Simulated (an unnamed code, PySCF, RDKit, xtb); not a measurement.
# Which structure has the formula SiBrCl3?

Task: start from the formula SiBrCl3, draw up candidate structures, narrow them down in stages, and characterise the one that lies lowest at 200 K.

The funnel: GFN2-xTB relaxations, single points with a density functional, relaxations at B3LYP-D3(BJ)/def2-SVP, harmonic vibrations, and a last energy at a higher level. All values are calculated.

7 further runs of the same task are left out: 7 set aside as unsound or not needed.

### 1 Drawing up candidates

A program enumerates the bonding patterns with one Lewis structure each (two rings at most, one unusual centre or charged pair), with their diastereomers. O–O, O–halogen and N–halogen bonds and N–N–N chains are not drawn. That gives 1 candidate.

```
label            SMILES     spin
 c212  Cl[Si](Cl)(Cl)Br  singlet
```

Candidates are built by distance geometry, with a force field where one applies, in up to four conformers (letters a to d). 16 starts with atoms placed at random are added, to find patterns that the rules miss.

### 2 First filter: tight binding

All 17 starts are relaxed the same way. One of them, c763 (atoms placed at random), in full:

The input, start.xyz:

```xyz
5
c763
Br    -0.869200     1.056500    -0.586540
Cl     0.693920     0.069210     1.288510
Cl     1.240100    -0.521000    -1.531930
Cl    -0.054400    -0.677840    -0.316320
Si     0.706560     1.815930     0.534500
```

On the command line:

```bash
$ xtb start.xyz --gfn 2 --opt
```

The log of the run, shortened:

```text
* xtb version 6.7.1
[...]
          :  # basis functions                  50          :
[...]
          :  # electrons                        32          :
[...]
          :  Hamiltonian                  GFN2-xTB          :
[...]
          :  net charge                          0          :
          :  unpaired electrons                  0          :
[...]
   *** convergence criteria satisfied after 21 iterations ***
[...]
   *** GEOMETRY OPTIMIZATION CONVERGED AFTER 19 ITERATIONS ***
[...]
   *** convergence criteria satisfied after 3 iterations ***
[...]
         ::                     SUMMARY                     ::
         :::::::::::::::::::::::::::::::::::::::::::::::::::::
         :: total energy             -19.495469103435 Eh    ::
         :: gradient norm              0.000628271802 Eh/a0 ::
         :: HOMO-LUMO gap              1.667454820466 eV    ::
         ::.................................................::
         :: SCC energy               -19.506903682435 Eh    ::
         :: -> isotropic ES            0.018545596825 Eh    ::
         :: -> anisotropic ES         -0.007872435734 Eh    ::
         :: -> anisotropic XC         -0.021054964618 Eh    ::
         :: -> dispersion             -0.007133188581 Eh    ::
         :: repulsion energy           0.011434579000 Eh    ::
         :: add. restraining           0.000000000000 Eh    ::
         :: total charge              -0.000000000000 e     ::
         :::::::::::::::::::::::::::::::::::::::::::::::::::::
[...]
        16        2.0000           -0.3869665             -10.5299 (HOMO)
        17                         -0.3256887              -8.8624 (LUMO)
[...]
     #   Z          covCN         q      C6AA      α(0)
     1  35          0.856    -0.227   191.186    22.293
     2  17          0.833    -0.266   107.546    15.865
     3  17          0.977     0.007    98.992    15.222
     4  17          0.975     0.002    99.147    15.234
     5  14          1.631     0.484   181.744    28.675
[...]
     #   Z sym  total        # sym  WBO       # sym  WBO       # sym  WBO
 ---------------------------------------------------------------------------
     1  35      1.373 --     5      1.333
     2  17      1.216 --     5      1.177
     3  17      1.075 --     4      1.058
     4  17      1.059 --     3      1.058
     5  14      2.526 --     1      1.333     2      1.177
 ---------------------------------------------------------------------------
[...]
molecular dipole:
                 x           y           z       tot (Debye)
 q only:        0.945       0.711      -0.420
   full:        1.269      -0.451       0.796       3.975
molecular quadrupole (traceless):
[...]
          | TOTAL ENERGY              -19.495469103435 Eh   |
          | GRADIENT NORM               0.000628271802 Eh/α |
          | HOMO-LUMO GAP               1.667454820466 eV   |
           -------------------------------------------------
[...]
```

### 3 The minima found

16 of the 17 relaxations converged; 4 ended on a minimum already found. 12 distinct structures remain:

```
label             start               SMILES after     spin  energy (kcal/mol)           note
c212a  drawn and random           Cl[Si](Cl)(Cl)Br  singlet                0.0               
 c189            random  [Br].[Cl][Si]([Cl])[Cl] ‡  singlet               56.8  loosely bound
 c717            random  [Cl].[Cl][Si]([Cl])[Br] ‡  singlet               63.7  loosely bound
 c502            random    [Cl][Br].[Cl][Si][Cl] ‡  singlet               73.3     fell apart
 c558            random    [Cl][Br].[Cl][Si][Cl] ‡  singlet               73.3     fell apart
 c051            random    [Cl][Br].[Cl][Si][Cl] ‡  singlet               73.4     fell apart
 c216            random    [Cl][Cl].[Cl][Si][Br] ‡  singlet               81.7     fell apart
 c050            random    [Cl][Cl].[Cl][Si][Br] ‡  singlet               82.1     fell apart
 c846            random    [Cl][Cl].[Cl][Si][Br] ‡  singlet               82.2     fell apart
 c763            random    [Cl][Cl].[Cl][Si][Br] ‡  singlet               82.2     fell apart
 c062            random    [Cl][Cl].[Cl][Si][Br] ‡  singlet               82.2     fell apart
 c560            random    [Cl][Cl].[Cl][Si][Br] ‡  singlet               82.2     fell apart
```

‡ marks the bonded skeleton alone, with all bonds drawn single: no Lewis structure was assigned that passes a check against the bond lengths.

### 4 Screening with a density functional

A choice of the minima (the low ones first, few conformers of a pattern, up to a cap) and the lowest that fell apart get a single point at r2SCAN-D4/def2-SVP on the tight-binding geometry, and one at HF/STO-3G for comparison. The lowest singlets are also tried as triplets at the same geometry (label ending in t). The first, c212a:

The input, input.yaml:

```yaml
crystal:
  periodic: [false, false, false]
  atoms:
    - {symbol: Br, position_ang: [0.349150, -2.238057, -0.476590]}
    - {symbol: Cl, position_ang: [-1.544614, -2.567876, 2.341619]}
    - {symbol: Cl, position_ang: [-0.079979, 0.336280, 1.723072]}
    - {symbol: Cl, position_ang: [1.739717, -2.272896, 2.638339]}
    - {symbol: Si, position_ang: [0.106955, -1.663964, 1.634846]}
basis:
  gaussian: {orbitals: def2-SVP}
scf: {lower_state_search: off}
hamiltonian: {xc: {name: r2SCAN}, dispersion: d4}
magnetization: {spin_polarized: false, initial_magnetization: 0}
```

On the command line:

```bash
$ dft run input.yaml --threads 2 --pin off --max-ram 4350MiB --events-out events.jsonl --progress --plain --runs-dir runs
```

The log of the run, shortened:

```text
Warning: RAYON_NUM_THREADS=2 ignored (pool sized by the plan → 2); use --threads N
Functional definition: r2SCAN
  name "r2SCAN"
[...]
1126 factors; their error is unknown
[...]
mean field -115471.46966305 eV, -4243.4982407437 hartree, gradient 1.9e-6 eV, S^2 0.000000; 0 other end points of the search recorded, 0 dependent functions left out
reference -115471.46966910 eV, -4243.4982409662 hartree; 50, 50 occupied and 54, 54 virtual orbitals, 1126 factors
Total energy: -115471.53043549 eV, -4243.5004740899 hartree
Checks for a lower state left out: stability, starts, cluster_reference, orbital_swaps, neighbouring_geometries, increment
```

Wall time 2.4 s (2 threads of Arm Neoverse V2, shared host).

Relative energies in kcal/mol, each column from its lowest structure that stays in one piece:

```
 label                     SMILES     spin  GFN2-xTB  HF/STO-3G  r2SCAN-D4/def2-SVP
 c212a           Cl[Si](Cl)(Cl)Br  singlet       0.0        0.0                 0.0
  c189  [Br].[Cl][Si]([Cl])[Cl] ‡  singlet      56.8      152.8                90.0
  c717  [Cl].[Cl][Si]([Cl])[Br] ‡  singlet      63.7      151.6               101.5
 c189t  [Br].[Cl][Si]([Cl])[Cl] ‡  triplet         –          –               105.4
  c502    [Cl][Br].[Cl][Si][Cl] ‡  singlet      73.3       87.7               110.0
 c717t  [Cl].[Cl][Si]([Cl])[Br] ‡  triplet         –          –               125.8
c212at           Cl[Si](Cl)(Cl)Br  triplet         –          –               151.7
```

‡ marks the bonded skeleton alone, with all bonds drawn single: no Lewis structure was assigned that passes a check against the bond lengths.

### 5 Third filter: density-functional geometries

3 candidates are relaxed at B3LYP-D3(BJ)/def2-SVP (chosen among the lowest in one piece). The first, c212a:

input.yaml: that of step 4 with these lines changed.

```diff
@@ -9,5 +9,10 @@
 basis:
-  gaussian: {orbitals: def2-SVP}
-scf: {lower_state_search: off}
-hamiltonian: {xc: {name: r2SCAN}, dispersion: d4}
-magnetization: {spin_polarized: false, initial_magnetization: 0}
+  gaussian:
+    orbitals: def2-SVP
+hamiltonian:
+  xc: {name: B3LYP}
+  dispersion: d3bj
+scf:
+  lower_state_search: off
+relax:
+  f_tol: 0.003
```

On the command line:

```bash
$ dft run input.yaml --threads 2 --pin off --max-ram 4350MiB --events-out events.jsonl --progress --plain --runs-dir runs
```

The log of the run, shortened:

```text
Warning: RAYON_NUM_THREADS=2 ignored (pool sized by the plan → 2); use --threads N
[...]
Functional definition: B3LYP
  name "B3LYP"
[...]
1016 factors; integrals over basis functions are off by at most 3.4e-4 eV
[...]
mean field -115476.55106908 eV, -4243.6849789711 hartree, gradient 4.2e-6 eV, S^2 0.000000; 0 other end points of the search recorded, 0 dependent functions left out
[...]
reference -115476.55130967 eV, -4243.6849878125 hartree; 50, 50 occupied and 54, 54 virtual orbitals, 1016 factors
relax step   1: F+E_penalty+E_count = -115477.05131901 eV  Δ(F+E_penalty+E_count) = +0.000e0 eV  max|allowed force component| = 8.283e-1 eV/Å  Δτ_max = 0.0000 Å  (13 SCF iters, accepted)
[...]
relax step   4: F+E_penalty+E_count = -115477.11051657 eV  Δ(F+E_penalty+E_count) = -2.235e-4 eV  max|allowed force component| = 1.275e-2 eV/Å  Δτ_max = 0.0036 Å  (13 SCF iters, accepted)
[...]
relax step   5: F+E_penalty+E_count = -115477.11052172 eV  Δ(F+E_penalty+E_count) = -5.151e-6 eV  max|allowed force component| = 1.049e-3 eV/Å  Δτ_max = 0.0005 Å  (12 SCF iters, accepted)
Total energy: -115477.11076462 eV, -4243.7055474030 hartree
Atom 0 at     0.354126    -2.248919    -0.520033 Å, force    -0.000099     0.000235     0.000862 eV/Å
Atom 1 at    -1.562343    -2.570585     2.369573 Å, force    -0.000234    -0.000137     0.000078 eV/Å
Atom 2 at    -0.084320     0.360398     1.743906 Å, force    -0.000026     0.000304    -0.000012 eV/Å
Atom 3 at     1.752570    -2.273313     2.669002 Å, force     0.000239    -0.000095     0.000121 eV/Å
Atom 4 at     0.111196    -1.674093     1.598837 Å, force     0.000120    -0.000307    -0.001049 eV/Å
Dipole moment:     0.003184    -0.007527    -0.027756 e Å
Checks for a lower state left out: stability, starts, cluster_reference, orbital_swaps, neighbouring_geometries, increment
```

It took 9.9 s on 2 threads of Arm Neoverse V2, shared host.

Energy change by step (eV): 0.0000, -0.0484, -0.0590, -0.0592, -0.0592.

After the run. Bond lengths: Br1–Si5 2.209 Å, Cl2–Si5 2.049 Å, Cl3–Si5 2.049 Å, Cl4–Si5 2.049 Å. Angles: Br1–Si5–Cl2 109.7°, Br1–Si5–Cl3 109.7°, Br1–Si5–Cl4 109.7°, Cl2–Si5–Cl3 109.3°, Cl2–Si5–Cl4 109.3°, Cl3–Si5–Cl4 109.3°.

### 6 Ranking at B3LYP-D3(BJ)/def2-SVP

```
label     spin  r2SCAN-D4/def2-SVP (kcal/mol)  B3LYP-D3(BJ)/def2-SVP, relaxed (kcal/mol)   time
c212a  singlet                            0.0                                        0.0  9.9 s
 c189  singlet                           90.0                                       86.7   20 s
 c717  singlet                          101.5                                       97.4   19 s
```

c212a: Bond lengths: Br1–Si5 2.209 Å, Cl2–Si5 2.049 Å, Cl3–Si5 2.049 Å, Cl4–Si5 2.049 Å. Angles: Br1–Si5–Cl2 109.7°, Br1–Si5–Cl3 109.7°, Br1–Si5–Cl4 109.7°, Cl2–Si5–Cl3 109.3°, Cl2–Si5–Cl4 109.3°, Cl3–Si5–Cl4 109.3°.

c189: Bond lengths: Br1–Cl3 2.586 Å, Cl2–Si5 2.061 Å, Cl3–Si5 2.108 Å, Cl4–Si5 2.061 Å. Angles: Br1–Cl3–Si5 146.3°, Cl2–Si5–Cl3 113.2°, Cl2–Si5–Cl4 108.4°, Cl3–Si5–Cl4 113.2°.

c717: Bond lengths: Cl3–Cl4 2.439 Å, Br1–Si5 2.223 Å, Cl2–Si5 2.061 Å, Cl3–Si5 2.104 Å. Angles: Cl4–Cl3–Si5 147.9°, Br1–Si5–Cl2 109.0°, Br1–Si5–Cl3 114.8°, Cl2–Si5–Cl3 113.6°.

### 7 Harmonic analysis of the finalists

The lowest few in one piece go on as finalists. Harmonic vibrations at B3LYP-D3(BJ)/def2-SVP test each finalist and give the zero-point energy and the thermal terms. The first, c212a:

The input, input.yaml:

```yaml
crystal:
  periodic: [false, false, false]
  atoms:
    - {symbol: Br, position_ang: [0.354126, -2.248919, -0.520033]}
    - {symbol: Cl, position_ang: [-1.562343, -2.570585, 2.369573]}
    - {symbol: Cl, position_ang: [-0.084320, 0.360398, 1.743906]}
    - {symbol: Cl, position_ang: [1.752570, -2.273313, 2.669002]}
    - {symbol: Si, position_ang: [0.111196, -1.674093, 1.598837]}
basis:
  gaussian: {orbitals: def2-SVP}
phonons: {}
scf: {lower_state_search: off}
hamiltonian: {xc: {name: B3LYP}, dispersion: d3bj}
```

On the command line:

```bash
$ dft run input.yaml --threads 2 --pin off --max-ram 4350MiB --events-out events.jsonl --progress --plain --runs-dir runs
```

The log of the run, shortened:

```text
Warning: RAYON_NUM_THREADS=2 ignored (pool sized by the plan → 2); use --threads N
Functional definition: B3LYP
  name "B3LYP"
[...]
1016 factors; integrals over basis functions are off by at most 3.6e-4 eV
[...]
mean field -115476.61925593 eV, -4243.6874847915 hartree, gradient 2.1e-6 eV, S^2 0.000000; 0 other end points of the search recorded, 0 dependent functions left out
[...]
reference -115476.61949883 eV, -4243.6874937182 hartree; 50, 50 occupied and 54, 54 virtual orbitals, 1016 factors
[...]
1016 factors; integrals over basis functions are off by at most 3.6e-4 eV
mean field -115476.61924020 eV, -4243.6874842135 hartree, gradient 2.6e-6 eV, S^2 0.000000; 0 other end points of the search recorded, 0 dependent functions left out
[...]
reference -115476.61948311 eV, -4243.6874931402 hartree; 50, 50 occupied and 54, 54 virtual orbitals, 1016 factors
[...]
reference -115476.61941861 eV, -4243.6874907699 hartree; 50, 50 occupied and 54, 54 virtual orbitals, 1016 factors
Total energy: -115477.11076486 eV, -4243.7055474118 hartree
Atom 0 at     0.354126    -2.248919    -0.520033 Å, force    -0.000096     0.000235     0.000862 eV/Å
Atom 1 at    -1.562343    -2.570585     2.369573 Å, force    -0.000237    -0.000138     0.000078 eV/Å
Atom 2 at    -0.084320     0.360398     1.743906 Å, force    -0.000025     0.000294    -0.000014 eV/Å
Atom 3 at     1.752570    -2.273313     2.669002 Å, force     0.000249    -0.000099     0.000124 eV/Å
Atom 4 at     0.111196    -1.674093     1.598837 Å, force     0.000110    -0.000292    -0.001050 eV/Å
Dipole moment:     0.003185    -0.007528    -0.027756 e Å
Vibrations: 126.73 126.73 183.02 199.00 199.01 359.54 550.36 617.04 617.07 cm⁻¹, zero-point energy 0.184643 eV
Checks for a lower state left out: stability, starts, cluster_reference, orbital_swaps, neighbouring_geometries, increment
```

It took 33 s on 2 threads of Arm Neoverse V2, shared host.

### 8 Thermal terms of the finalists

At 200 K and 1 atm, ideal gas, rigid rotor and harmonic oscillator:

```
label                     SMILES     spin  point group  lowest mode (cm⁻¹)  zero-point (kcal/mol)  G − E (kcal/mol)
c212a           Cl[Si](Cl)(Cl)Br  singlet          C3v                 127                    4.3              -8.3
 c189  [Br].[Cl][Si]([Cl])[Cl] ‡  singlet           Cs                  44                    3.4             -10.6
 c717  [Cl].[Cl][Si]([Cl])[Br] ‡  singlet           C1                  44                    3.3             -10.9
```

Chiral structures get −RT ln 2 for their mirror image.

‡ marks the bonded skeleton alone, with all bonds drawn single: no Lewis structure was assigned that passes a check against the bond lengths.

### 9 Energies at the top level

Each finalist gets a single point at CCSD(T)/def2-SVP + MP2/def2-TZVPP - MP2/def2-SVP.

c212a, CCSD(T)/def2-SVP:

The input, input.yaml:

```yaml
crystal:
  periodic: [false, false, false]
  atoms:
    - symbol: Br
      position_ang: [0.354126, -2.248919, -0.520033]
    - symbol: Cl
      position_ang: [-1.562343, -2.570585, 2.369573]
    - symbol: Cl
      position_ang: [-0.084320, 0.360398, 1.743906]
    - symbol: Cl
      position_ang: [1.752570, -2.273313, 2.669002]
    - symbol: Si
      position_ang: [0.111196, -1.674093, 1.598837]
basis:
  gaussian:
    orbitals: def2-SVP
correlation:
  method: ccsd_t
  frozen_orbitals: {Cl: 5, Si: 5, Br: 9}
```

On the command line:

```bash
$ dft run input.yaml --threads 2 --pin off --max-ram 4350MiB --events-out events.jsonl --progress --plain --runs-dir runs
```

The log of the run, shortened:

```text
Warning: RAYON_NUM_THREADS=2 ignored (pool sized by the plan → 2); use --threads N
Functional definition: HF
  name "HF"
[...]
946 factors; integrals over basis functions are off by at most 9.4e-4 eV
[...]
mean field -115354.75230955 eV, -4239.2089571167 hartree, gradient 3.4e-6 eV, S^2 0.000000; 0 other end points of the search recorded, 0 dependent functions left out
29 core orbitals not correlated: weight in the atoms' cores, before any rotation towards them, 1.000 or more for the frozen orbitals, at most 0.000 for the correlated occupied ones
reference -115354.75230955 eV, -4239.2089571167 hartree; 21, 21 occupied and 54, 54 virtual orbitals, 946 factors
second order -19.43213033 eV of doubles, -0.00000000 eV of singles
cycle   1  -20.00476927 eV  change   -5.7e-1 eV  update   8.2e-2
[...]
cycle   8  -20.41279075 eV  change   -3.6e-5 eV  update   1.3e-5
perturbative correction -0.47669920 eV, -0.0175183726 hartree
Total energy: -115375.64179951 eV, -4239.9766317131 hartree
```

Run time: 3.9 s. Hardware: 2 threads of Arm Neoverse V2, shared host.

### 10 c212a at MP2/def2-TZVPP

The input, input.yaml:

```yaml
crystal:
  periodic: [false, false, false]
  atoms:
    - {symbol: Br, position_ang: [0.354126, -2.248919, -0.520033]}
    - {symbol: Cl, position_ang: [-1.562343, -2.570585, 2.369573]}
    - {symbol: Cl, position_ang: [-0.084320, 0.360398, 1.743906]}
    - {symbol: Cl, position_ang: [1.752570, -2.273313, 2.669002]}
    - {symbol: Si, position_ang: [0.111196, -1.674093, 1.598837]}
basis:
  gaussian: {orbitals: def2-TZVPP}
correlation: {method: mp2, frozen_orbitals: {Cl: 5, Si: 5, Br: 9}}
```

On the command line:

```bash
$ dft run input.yaml --threads 2 --pin off --max-ram 4350MiB --events-out events.jsonl --progress --plain --runs-dir runs
```

The log of the run:

```text
Warning: RAYON_NUM_THREADS=2 ignored (pool sized by the plan → 2); use --threads N
Functional definition: HF
  name "HF"
  exchange = exact_x
  correlation = 0
1331 factors; integrals over basis functions are off by at most 7.2e-4 eV
mean field evaluation 1: about -115377.0988 eV, gradient 2.3e1 eV
mean field evaluation 2: about -115377.4217 eV, gradient 2.5e1 eV
mean field evaluation 4: about -115379.1809 eV, gradient 2.1e0 eV
mean field evaluation 8: about -115379.2249 eV, gradient 1.6e-1 eV
mean field -115379.22499756 eV, -4240.1083118128 hartree, gradient 4.3e-6 eV, S^2 0.000000; 0 other end points of the search recorded, 0 dependent functions left out
29 core orbitals not correlated: weight in the atoms' cores, before any rotation towards them, 1.000 or more for the frozen orbitals, at most 0.000 for the correlated occupied ones
reference -115379.22499756 eV, -4240.1083118128 hartree; 21, 21 occupied and 166, 166 virtual orbitals, 1331 factors
second order -25.86096035 eV of doubles, -0.00000000 eV of singles
Total energy: -115405.08595792 eV, -4241.0586845766 hartree
```

It took 5.7 s on 2 threads of Arm Neoverse V2, shared host.

### 11 c189 at CCSD(T)/def2-SVP

The input, input.yaml:

```yaml
crystal:
  periodic: [false, false, false]
  atoms:
    - symbol: Br
      position_ang: [-1.370989, 2.196911, 1.643237]
    - symbol: Cl
      position_ang: [1.489132, -1.878653, -0.361829]
    - symbol: Cl
      position_ang: [-1.308022, 0.147205, 0.068364]
    - symbol: Cl
      position_ang: [0.493351, 0.048490, -2.906871]
    - symbol: Si
      position_ang: [-0.150111, -1.009664, -1.259452]
basis:
  gaussian:
    orbitals: def2-SVP
total_charge: 0
correlation:
  method: ccsd_t
  frozen_orbitals: {Cl: 5, Si: 5, Br: 9}
```

On the command line:

```bash
$ dft run input.yaml --threads 2 --pin off --max-ram 4350MiB --events-out events.jsonl --progress --plain --runs-dir runs
```

The log of the run, shortened:

```text
Warning: RAYON_NUM_THREADS=2 ignored (pool sized by the plan → 2); use --threads N
Functional definition: HF
  name "HF"
[...]
950 factors; integrals over basis functions are off by at most 7.2e-4 eV
[...]
mean field -115349.33360696 eV, -4239.0098234693 hartree, gradient 3.2e-6 eV, S^2 0.000000; 1 other end points of the search recorded, 0 dependent functions left out; unrestricted orbitals would lower it
unrestricted determinant -115351.18502596 eV, -4239.0778618626 hartree, S^2 0.9559
29 core orbitals not correlated: weight in the atoms' cores, before any rotation towards them, 1.000 or more for the frozen orbitals, at most 0.000 for the correlated occupied ones
reference -115349.33360696 eV, -4239.0098234693 hartree; 21, 21 occupied and 54, 54 virtual orbitals, 950 factors
second order -20.63604418 eV of doubles, -0.00000000 eV of singles
cycle   1  -20.73534492 eV  change    -1.4e0 eV  update   1.2e-1
[...]
cycle  16  -21.51644545 eV  change   -6.5e-6 eV  update   2.5e-6
perturbative correction -0.88611467 eV, -0.0325641137 hartree
WARN: these amplitudes may be one of several solutions (largest doubles amplitude 0.32, level shift 2.26 eV)
Total energy: -115371.73616708 eV, -4239.8331023688 hartree
```

Wall time 15 s (2 threads of Arm Neoverse V2, shared host).

For c189, c717 the log finds that unrestricted Hartree-Fock orbitals lie lower, a sign to watch the closed-shell reference there.

(Part 1 of 2 ends here.)
